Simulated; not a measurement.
# Y6Zr26O61 defect cell: relaxing the atoms and nudged elastic band

The task, for Y6Zr26O61 defect cell: 2 runs in a chain (relaxing the atoms and nudged elastic band).

Program: an electronic-structure code. Level of theory: DFT PBE, scalar-relativistic, plane waves, PAW. These are calculated values, not measurements.

### 1 The structure to begin with

It takes space group P1 (No. 1, triclinic). The conventional cell has a = 10.280 Å, b = 10.280 Å, c = 10.280 Å, α = 90.00°, β = 90.00°, γ = 90.00°. Around Y (site symmetry 1) lie 7 O at 2.17 to 2.40 Å. Around Zr (site symmetry 1) lie 7 O at 2.08 to 2.43 Å. Zr (site symmetry 1) has 7 O at 2.12 to 2.22 Å as nearest neighbours. Zr (site symmetry 1) has 7 O at 2.08 to 2.22 Å as nearest neighbours. Zr (site symmetry 1) is surrounded by 8 O at 2.10 to 2.31 Å. Zr (site symmetry 1) has 7 O at 2.07 to 2.24 Å as nearest neighbours. Zr (site symmetry 1) has 7 O at 2.06 to 2.27 Å as nearest neighbours. Around Y (site symmetry 1) lie 7 O at 2.25 to 2.47 Å. Only part of the 93 independent sites is listed.

Coordinates:

```
Y Zr O
1.0
    10.28000    0.00000    0.00000
     0.00000   10.28000    0.00000
     0.00000    0.00000   10.28000
Y Zr O
6 26 61
Direct
  0.50083 0.00668 0.00707
  0.24063 0.00252 0.24921
  0.74545 0.24760 0.49790
  0.24892 0.74810 0.99351
  0.73216 0.50811 0.74326
  0.50335 0.75630 0.75680
  0.72758 0.26521 0.98130
  0.73562 0.99041 0.25698
  0.01117 0.99880 0.97980
  0.24091 0.25584 0.00253
  0.51183 0.52581 0.02597
  0.76279 0.78300 0.99327
  0.50089 0.26018 0.23927
  0.76751 0.49294 0.24655
  0.48810 0.00709 0.49462
  0.74780 0.01219 0.75096
  0.98828 0.51289 0.99955
  0.01527 0.26891 0.26343
  0.26048 0.50133 0.24862
  0.48692 0.76624 0.24502
  0.99470 0.01282 0.48386
  0.24538 0.23863 0.50839
  0.49667 0.48556 0.50008
  0.77388 0.76116 0.50940
  0.26847 0.01261 0.76143
  0.47689 0.26976 0.76003
  0.01153 0.74338 0.25755
  0.99279 0.49411 0.51508
  0.27041 0.74149 0.49040
  0.98381 0.26525 0.76865
  0.25484 0.51479 0.74215
  0.99611 0.73981 0.75501
  0.65798 0.12845 0.11282
  0.88353 0.37318 0.12294
  0.87150 0.12010 0.35149
  0.09053 0.12955 0.11164
  0.38452 0.38724 0.09834
  0.61003 0.61007 0.19123
  0.85941 0.93629 0.10182
  0.36467 0.12540 0.39686
  0.87784 0.61908 0.38585
  0.64018 0.08438 0.59747
  0.87311 0.37928 0.62167
  0.87280 0.13344 0.90570
  0.11207 0.60694 0.12117
  0.37309 0.87965 0.12541
  0.13179 0.38641 0.40547
  0.39962 0.62494 0.38207
  0.62391 0.86476 0.39196
  0.14767 0.08397 0.60323
  0.36142 0.38072 0.60698
  0.63341 0.61604 0.56231
  0.92833 0.86748 0.60411
  0.37149 0.13211 0.88953
  0.58871 0.39139 0.88826
  0.87958 0.63983 0.88843
  0.12500 0.87500 0.62500
  0.12745 0.64658 0.61136
  0.36023 0.88329 0.61583
  0.08618 0.36189 0.92202
  0.38089 0.60638 0.88047
  0.64136 0.90306 0.88824
  0.12701 0.87872 0.84493
  0.88727 0.37721 0.37268
  0.14717 0.63492 0.35745
  0.11636 0.37384 0.65767
  0.38036 0.37166 0.35512
  0.63197 0.39963 0.37469
  0.87266 0.86995 0.35652
  0.11765 0.14137 0.37182
  0.60623 0.36165 0.63230
  0.87758 0.62813 0.63650
  0.85092 0.38265 0.86870
  0.11990 0.61202 0.86062
  0.15338 0.36113 0.16072
  0.37462 0.87359 0.37221
  0.60453 0.12359 0.35252
  0.37806 0.62479 0.62723
  0.67337 0.84804 0.65496
  0.89132 0.12567 0.63841
  0.32482 0.36126 0.84823
  0.63164 0.64665 0.90673
  0.88233 0.87983 0.85689
  0.12625 0.13000 0.85681
  0.63476 0.37750 0.12736
  0.86289 0.64743 0.13622
  0.10397 0.86592 0.12272
  0.38963 0.13286 0.63967
  0.37804 0.88090 0.86923
  0.62787 0.15291 0.84332
  0.36943 0.63360 0.13649
  0.62769 0.86068 0.13773
  0.37147 0.14533 0.14147
```

### 2 Relaxing the atoms: Y6Zr26O61 defect cell, no spin

File input.yaml:

```yaml
crystal:
  lattice:
    - [10.28, 0.0, 0.0]
    - [0.0, 10.28, 0.0]
    - [0.0, 0.0, 10.28]
  atoms:
    - { symbol: "Y", position: [0.500831, 0.006679, 0.007071] }
    - { symbol: Zr, position: [0.727577, 0.265212, 0.981297] }
    - { symbol: Zr, position: [0.735624, 0.990408, 0.256983] }
    - { symbol: Zr, position: [0.011166, 0.998798, 0.979803] }
    - { symbol: Zr, position: [0.240912, 0.25584, 0.002532] }
    - { symbol: Zr, position: [0.511827, 0.525812, 0.025973] }
    - { symbol: Zr, position: [0.762791, 0.783005, 0.99327] }
    - { symbol: "Y", position: [0.240633, 0.002523, 0.249207] }
    - { symbol: Zr, position: [0.500891, 0.260183, 0.23927] }
    - { symbol: Zr, position: [0.76751, 0.492937, 0.246549] }
    - { symbol: Zr, position: [0.488098, 0.007088, 0.494617] }
    - { symbol: "Y", position: [0.745452, 0.247601, 0.497904] }
    - { symbol: Zr, position: [0.747802, 0.012186, 0.750956] }
    - { symbol: Zr, position: [0.98828, 0.512885, 0.999547] }
    - { symbol: "Y", position: [0.248921, 0.7481, 0.993514] }
    - { symbol: Zr, position: [0.015265, 0.268907, 0.263426] }
    - { symbol: Zr, position: [0.260476, 0.501327, 0.248616] }
    - { symbol: Zr, position: [0.486917, 0.766241, 0.245025] }
    - { symbol: Zr, position: [0.9947, 0.012821, 0.483857] }
    - { symbol: Zr, position: [0.245375, 0.238632, 0.508387] }
    - { symbol: Zr, position: [0.496669, 0.485557, 0.500078] }
    - { symbol: Zr, position: [0.773878, 0.761161, 0.509405] }
    - { symbol: Zr, position: [0.268466, 0.012613, 0.761434] }
    - { symbol: Zr, position: [0.476893, 0.269763, 0.760027] }
    - { symbol: "Y", position: [0.732155, 0.508105, 0.743263] }
    - { symbol: Zr, position: [0.011529, 0.743382, 0.257554] }
    - { symbol: Zr, position: [0.992788, 0.494113, 0.515079] }
    - { symbol: Zr, position: [0.270408, 0.741493, 0.490397] }
    - { symbol: Zr, position: [0.98381, 0.265251, 0.768652] }
    - { symbol: Zr, position: [0.254837, 0.514787, 0.742151] }
    - { symbol: "Y", position: [0.50335, 0.756296, 0.756802] }
    - { symbol: Zr, position: [0.996109, 0.739814, 0.755014] }
    - { symbol: O, position: [0.657977, 0.128449, 0.112819] }
    - { symbol: O, position: [0.883527, 0.37318, 0.122937] }
    - { symbol: O, position: [0.871495, 0.120103, 0.351487] }
    - { symbol: O, position: [0.09053, 0.129551, 0.111639] }
    - { symbol: O, position: [0.384518, 0.38724, 0.09834] }
    - { symbol: O, position: [0.610031, 0.610068, 0.191229] }
    - { symbol: O, position: [0.859412, 0.936291, 0.101815] }
    - { symbol: O, position: [0.36467, 0.125398, 0.396863] }
    - { symbol: O, position: [0.877842, 0.619076, 0.385846] }
    - { symbol: O, position: [0.640181, 0.084384, 0.597475] }
    - { symbol: O, position: [0.873114, 0.379278, 0.621674] }
    - { symbol: O, position: [0.872799, 0.133436, 0.905698] }
    - { symbol: O, position: [0.112069, 0.606937, 0.121166] }
    - { symbol: O, position: [0.373089, 0.879645, 0.125407] }
    - { symbol: O, position: [0.13179, 0.386414, 0.405471] }
    - { symbol: O, position: [0.399623, 0.624941, 0.38207] }
    - { symbol: O, position: [0.623907, 0.864763, 0.39196] }
    - { symbol: O, position: [0.147674, 0.083971, 0.603232] }
    - { symbol: O, position: [0.361421, 0.380719, 0.606979] }
    - { symbol: O, position: [0.633412, 0.616039, 0.562312] }
    - { symbol: O, position: [0.928328, 0.867484, 0.604115] }
    - { symbol: O, position: [0.371491, 0.132112, 0.889533] }
    - { symbol: O, position: [0.588715, 0.391386, 0.888257] }
    - { symbol: O, position: [0.879579, 0.639834, 0.88843] }
    - { symbol: O, position: [0.125, 0.875, 0.625] }
    - { symbol: O, position: [0.127445, 0.646576, 0.611363] }
    - { symbol: O, position: [0.360233, 0.883286, 0.615828] }
    - { symbol: O, position: [0.086183, 0.361887, 0.922015] }
    - { symbol: O, position: [0.380889, 0.60638, 0.880473] }
    - { symbol: O, position: [0.641361, 0.903062, 0.888244] }
    - { symbol: O, position: [0.127005, 0.878723, 0.844935] }
    - { symbol: O, position: [0.887274, 0.377214, 0.372682] }
    - { symbol: O, position: [0.147174, 0.634923, 0.357454] }
    - { symbol: O, position: [0.116363, 0.373838, 0.657673] }
    - { symbol: O, position: [0.380361, 0.371655, 0.355117] }
    - { symbol: O, position: [0.631969, 0.39963, 0.37469] }
    - { symbol: O, position: [0.872663, 0.869954, 0.356525] }
    - { symbol: O, position: [0.117647, 0.141373, 0.371824] }
    - { symbol: O, position: [0.606228, 0.361646, 0.632295] }
    - { symbol: O, position: [0.877582, 0.628131, 0.636498] }
    - { symbol: O, position: [0.850923, 0.382646, 0.8687] }
    - { symbol: O, position: [0.119895, 0.612021, 0.860618] }
    - { symbol: O, position: [0.153383, 0.361129, 0.160721] }
    - { symbol: O, position: [0.374618, 0.873594, 0.372205] }
    - { symbol: O, position: [0.604529, 0.123587, 0.352516] }
    - { symbol: O, position: [0.378061, 0.62479, 0.627235] }
    - { symbol: O, position: [0.673367, 0.848036, 0.654961] }
    - { symbol: O, position: [0.891317, 0.125674, 0.638415] }
    - { symbol: O, position: [0.324818, 0.361257, 0.848227] }
    - { symbol: O, position: [0.63164, 0.64665, 0.906732] }
    - { symbol: O, position: [0.882333, 0.879833, 0.85689] }
    - { symbol: O, position: [0.12625, 0.130001, 0.856806] }
    - { symbol: O, position: [0.63476, 0.377503, 0.127361] }
    - { symbol: O, position: [0.862886, 0.647431, 0.136223] }
    - { symbol: O, position: [0.103975, 0.865919, 0.12272] }
    - { symbol: O, position: [0.389628, 0.132858, 0.639668] }
    - { symbol: O, position: [0.378044, 0.880899, 0.869235] }
    - { symbol: O, position: [0.62787, 0.152915, 0.843318] }
    - { symbol: O, position: [0.369427, 0.633597, 0.136489] }
    - { symbol: O, position: [0.627687, 0.860681, 0.137729] }
    - { symbol: O, position: [0.371472, 0.145325, 0.141473] }
scf:
  occupations: { method: gaussian, width: 0.02 }
output:
  forces: true
  stress: false
  eigenvalues: true
hamiltonian:
  xc: pbe
kpoints:
  mp_grid: { grid: [1, 1, 1] }
relax:
  f_tol: 0.03
  adjacent_minimum: "off"
```

Launch:

```bash
$ dft run input.yaml --threads 8 --pin off --max-ram 16384MiB --backend cpu --events-out ev --progress --plain --runs-dir out
```

What it wrote:

```text
Warning: RAYON_NUM_THREADS=8 ignored (pool sized by the plan → 8); use --threads N
Engine: dft, aarch64-unknown-linux-gnu
Pseudopotentials: kind: paw
Pseudopotential: Y, paw, valence charge 11, recommended cutoff 420 eV (normal), Y.paw
Pseudopotential: Zr, paw, valence charge 12, recommended cutoff 420 eV (normal), Zr.paw
Pseudopotential: O, paw, valence charge 6, recommended cutoff 420 eV (normal), O.paw
Functional definition: PBE
  parameter kappa = 0.804
  parameter beta = 0.06672455060314922
  exchange = pbe_x(kappa = kappa, mu = beta*pi^2/3)
  correlation = pbe_c(beta = beta)
Crystal: 93 atoms, lattice volume = 1086.374 Å³
Basis set: ecut = 420 eV, 21247 PW (Γ), exchange–correlation on 144×144×144 points (8 copies of the dense FFT grid, shifted against one another)
Bands: 465, of which v1, the nominal top of the filled ones, is band 372 counted from 1 (371 counted from 0)
Symmetry: 1 space group operations
Space group: P1 (ITA 1), of the structure as read, at distance tolerance 1.0e-4 Å
k-points: 1
Non-local potential: Y, projectors of the file, l = 0: 3, l = 1: 2, l = 2: 2, l = 3: 1
Non-local potential: Zr, projectors of the file, l = 0: 3, l = 1: 2, l = 2: 2, l = 3: 2
Non-local potential: O, projectors of the file, l = 0: 2, l = 1: 2, l = 2: 1
PAW form: soft (Blöchl's): semilocal exchange-correlation on the pseudo side does not see the compensation charge
PAW one-centre angular grid: Y, 590 points (default); XC on 64 Gauss nodes
PAW one-centre angular grid: Zr, 590 points (default); XC on 64 Gauss nodes
PAW one-centre angular grid: O, 110 points (default); XC on 64 Gauss nodes
Initial density: superposition of atomic densities (neutral atoms: chi_scale 0, normalization atom), corrected by the library's trained network
Initial wavefunctions: pseudopotential atomic-orbital guess
Functional: x = pbe(κ = 0.804, μ = 0.2195149727645171), c = pbe(β = 0.06672455060314922)
SCF iter   1: F=—  HF=-166642.866950 eV  |F-HF|=—  |Δ(HF+E_count)|=         —  Δρ=9.99e-3  dr2=2.54e0  ethr=1.77e-3  ⟨swp⟩=5.0  Hψ=1671  notcnv=0  defer=66
preconditioner: auto → Resta (q_TF=auto, 2.561 Å⁻¹)  ε∞=4.1  [insulator: Δε(μ)=0.641 eV  Ē_g=16.555 eV  σ=0.020 eV  W_gap=1.00  n_scr=304 (ndim 8)  ℏωp=29.4 eV  f_vac=0.022  D(μ)=0.00/eV (n_scr^D=0)  ε∞_Penn≈4.1]
SCF iter   2: F=—  HF=-166643.294856 eV  |F-HF|=—  |Δ(HF+E_count)|=   4.28e-1  Δρ=3.13e-2  dr2=1.63e1  ethr=3.42e-4  ⟨swp⟩=3.0  Hψ=724  notcnv=0  defer=89  recentre
SCF iter   3: F=—  HF=-166642.693222 eV  |F-HF|=—  |Δ(HF+E_count)|=   6.02e-1  Δρ=8.60e-3  dr2=1.71e0  ethr=3.42e-4  ⟨swp⟩=3.0  Hψ=724  notcnv=0  defer=83
SCF iter   4: F=—  HF=-166642.529116 eV  |F-HF|=—  |Δ(HF+E_count)|=   1.64e-1  Δρ=6.06e-3  dr2=7.25e-1  ethr=2.29e-4  ⟨swp⟩=2.0  Hψ=542  notcnv=0  defer=89
SCF iter   5: F=—  HF=-166642.505855 eV  |F-HF|=—  |Δ(HF+E_count)|=   2.33e-2  Δρ=2.29e-2  dr2=8.30e0  ethr=9.75e-5  ⟨swp⟩=3.0  Hψ=565  notcnv=0  defer=89  recentre
SCF iter   6: F=—  HF=-166642.446167 eV  |F-HF|=—  |Δ(HF+E_count)|=   5.97e-2  Δρ=3.37e-3  dr2=1.88e-1  ethr=9.75e-5  ⟨swp⟩=2.0  Hψ=383  notcnv=0  defer=89
SCF iter   7: F=—  HF=-166642.513539 eV  |F-HF|=—  |Δ(HF+E_count)|=   6.74e-2  Δρ=2.42e-2  dr2=9.58e0  ethr=2.52e-5  ⟨swp⟩=3.0  Hψ=542  notcnv=0  defer=88  recentre
SCF iter   8: F=—  HF=-166642.445512 eV  |F-HF|=—  |Δ(HF+E_count)|=   6.80e-2  Δρ=5.08e-3  dr2=4.25e-1  ethr=2.52e-5  ⟨swp⟩=2.0  Hψ=378  notcnv=0  defer=88
SCF iter   9: F=—  HF=-166642.449121 eV  |F-HF|=—  |Δ(HF+E_count)|=   3.61e-3  Δρ=4.44e-3  dr2=3.21e-1  ethr=2.52e-5  ⟨swp⟩=2.0  Hψ=381  notcnv=0  defer=88
SCF iter  10: F=—  HF=-166642.448515 eV  |F-HF|=—  |Δ(HF+E_count)|=   6.06e-4  Δρ=4.31e-3  dr2=3.02e-1  ethr=2.52e-5  ⟨swp⟩=1.0  Hψ=377  notcnv=0  defer=88
SCF iter  11: F=—  HF=-166642.446924 eV  |F-HF|=—  |Δ(HF+E_count)|=   1.59e-3  Δρ=3.98e-3  dr2=2.61e-1  ethr=2.52e-5  ⟨swp⟩=1.0  Hψ=377  notcnv=0  defer=88
SCF iter  12: F=—  HF=-166642.443415 eV  |F-HF|=—  |Δ(HF+E_count)|=   3.51e-3  Δρ=2.29e-3  dr2=8.48e-2  ethr=2.52e-5  ⟨swp⟩=1.0  Hψ=377  notcnv=0  defer=88
[... 175 lines left out ...]
    - { symbol: O, position: [0.840061104249441, 0.6206657815088517, 0.37103995573770066] }
    - { symbol: O, position: [0.620121471506253, 0.11575458678900996, 0.6098005731545227] }
    - { symbol: O, position: [0.8921881255486698, 0.39457267488957865, 0.6108322575183734] }
    - { symbol: O, position: [0.883264185582992, 0.11957325725354476, 0.8942156989218624] }
    - { symbol: O, position: [0.10112508569307438, 0.5905346277006193, 0.12757710600308958] }
    - { symbol: O, position: [0.3833328232555396, 0.8902164587457774, 0.1264051448440525] }
    - { symbol: O, position: [0.1190399958457309, 0.39405491864633396, 0.402832118321357] }
    - { symbol: O, position: [0.3933833575218963, 0.61921073537107, 0.38241627221602453] }
    - { symbol: O, position: [0.6186333237800662, 0.8654513563130113, 0.3788973038485647] }
    - { symbol: O, position: [0.12494604732983844, 0.10127002221845921, 0.6352461368312741] }
    - { symbol: O, position: [0.37468752665535093, 0.3874853441956106, 0.6248028349320222] }
    - { symbol: O, position: [0.627557171852326, 0.6267060336045844, 0.5800670304640686] }
    - { symbol: O, position: [0.8661765226690983, 0.9000989456516906, 0.6188722232974478] }
    - { symbol: O, position: [0.3829944752148589, 0.13247940864224353, 0.882914055612122] }
    - { symbol: O, position: [0.622087461145863, 0.3919783605883746, 0.8901919603922666] }
    - { symbol: O, position: [0.8821793745575763, 0.6296729086163457, 0.871456658307888] }
    - { symbol: O, position: [0.10324313038458907, 0.8511514421697057, 0.5730353134608108] }
    - { symbol: O, position: [0.12491999045400928, 0.5994019405505828, 0.614938418342913] }
    - { symbol: O, position: [0.36370803630231735, 0.8923521089633769, 0.6180768468769781] }
    - { symbol: O, position: [0.1306184412697207, 0.3945624642864994, 0.9061473937207184] }
    - { symbol: O, position: [0.3771171891658559, 0.611380389723277, 0.8855510204115402] }
    - { symbol: O, position: [0.6415012142660561, 0.8960844210435079, 0.8759848209635714] }
    - { symbol: O, position: [0.12357680346568853, 0.8945630491036543, 0.8535319452798749] }
    - { symbol: O, position: [0.8750016329398875, 0.3763538907156981, 0.3576600243997025] }
    - { symbol: O, position: [0.12291494594093044, 0.6633736603333201, 0.3636861712462568] }
    - { symbol: O, position: [0.14641072124233748, 0.34444384783380017, 0.6644306666181394] }
    - { symbol: O, position: [0.36196641026536774, 0.3690676426710524, 0.37851230547900666] }
    - { symbol: O, position: [0.6153026422115275, 0.4069609795237868, 0.3747742671162822] }
    - { symbol: O, position: [0.8960952313321321, 0.867346794182236, 0.3706574686976306] }
    - { symbol: O, position: [0.12405616395286898, 0.13327735607363553, 0.3898060520124019] }
    - { symbol: O, position: [0.6191868568438479, 0.37153304372316565, 0.6325240113285163] }
    - { symbol: O, position: [0.8799612941541793, 0.6536183936502219, 0.61888436750692] }
    - { symbol: O, position: [0.8779384119065142, 0.3688387739628848, 0.8615688532490224] }
    - { symbol: O, position: [0.12296424091632814, 0.6384726611191356, 0.8586578532322963] }
    - { symbol: O, position: [0.16155823325875054, 0.3407365725154138, 0.16343584282263016] }
    - { symbol: O, position: [0.3480335539874099, 0.8659982812478499, 0.3725861184032405] }
    - { symbol: O, position: [0.6164118719219129, 0.1242803643606188, 0.34599906977353817] }
    - { symbol: O, position: [0.3677964510587084, 0.6313609143820937, 0.6340247043213405] }
    - { symbol: O, position: [0.6279512915153455, 0.8769831263002775, 0.6271643617260658] }
    - { symbol: O, position: [0.879768375843181, 0.14253904831231065, 0.6353055299377416] }
    - { symbol: O, position: [0.3763750680488345, 0.3719623802274807, 0.8730936508830716] }
    - { symbol: O, position: [0.6291505816209159, 0.6425853203146396, 0.892960216403537] }
    - { symbol: O, position: [0.8821375193490688, 0.8695530446563678, 0.8611086634964779] }
    - { symbol: O, position: [0.13793833220891927, 0.14165333819143638, 0.8879966569325953] }
    - { symbol: O, position: [0.6351553777503259, 0.34294559694034954, 0.13410896722393145] }
    - { symbol: O, position: [0.8543205463885459, 0.6296430163853343, 0.11762544144045349] }
    - { symbol: O, position: [0.11868008781968148, 0.8592990600458964, 0.13870458400664654] }
    - { symbol: O, position: [0.3761461906401483, 0.14147726857201245, 0.6369268455844804] }
    - { symbol: O, position: [0.37692385082487834, 0.8831921522238695, 0.8722427402175252] }
    - { symbol: O, position: [0.6358666775630225, 0.15009775956531232, 0.853943860121507] }
    - { symbol: O, position: [0.35259686296821047, 0.6409855821976841, 0.14045082083025207] }
    - { symbol: O, position: [0.6314729093274637, 0.8506464716429046, 0.1320533610053729] }
    - { symbol: O, position: [0.3788444982967696, 0.15078971915260003, 0.13437399844751352] }
```

Run time: 2.1 min. Hardware: 8 threads of Arm Neoverse V1, shared host; peak memory 1.7 GiB.

The steps of the relaxation:

| step | E - E(step 1) (eV/cell) | largest force component (eV/Å) |
| --- | --- | --- |
| 1 | 0.0000 | 4.1754 |
| 2 | -5.0618 | 1.7593 |
| 3 | -6.1041 | 1.2857 |
| 4 | -6.7115 | 0.5736 |
| 5 | -6.9305 | 0.2429 |
| 6 | -7.0459 | 0.2541 |
| 7 | -7.1792 | 0.1147 |
| 8 | -7.1382 | 0.7802 |
| 9 | -7.2730 | 0.0917 |
| 10 | -7.3366 | 0.1789 |
| 11 | -7.3805 | 0.0745 |
| 12 | -7.3874 | 0.0202 |
| 13 | -7.3874 | 0.0202 |

Step 1 is the start. Step 8 was tried and not accepted.

[end of part 1 of 2]
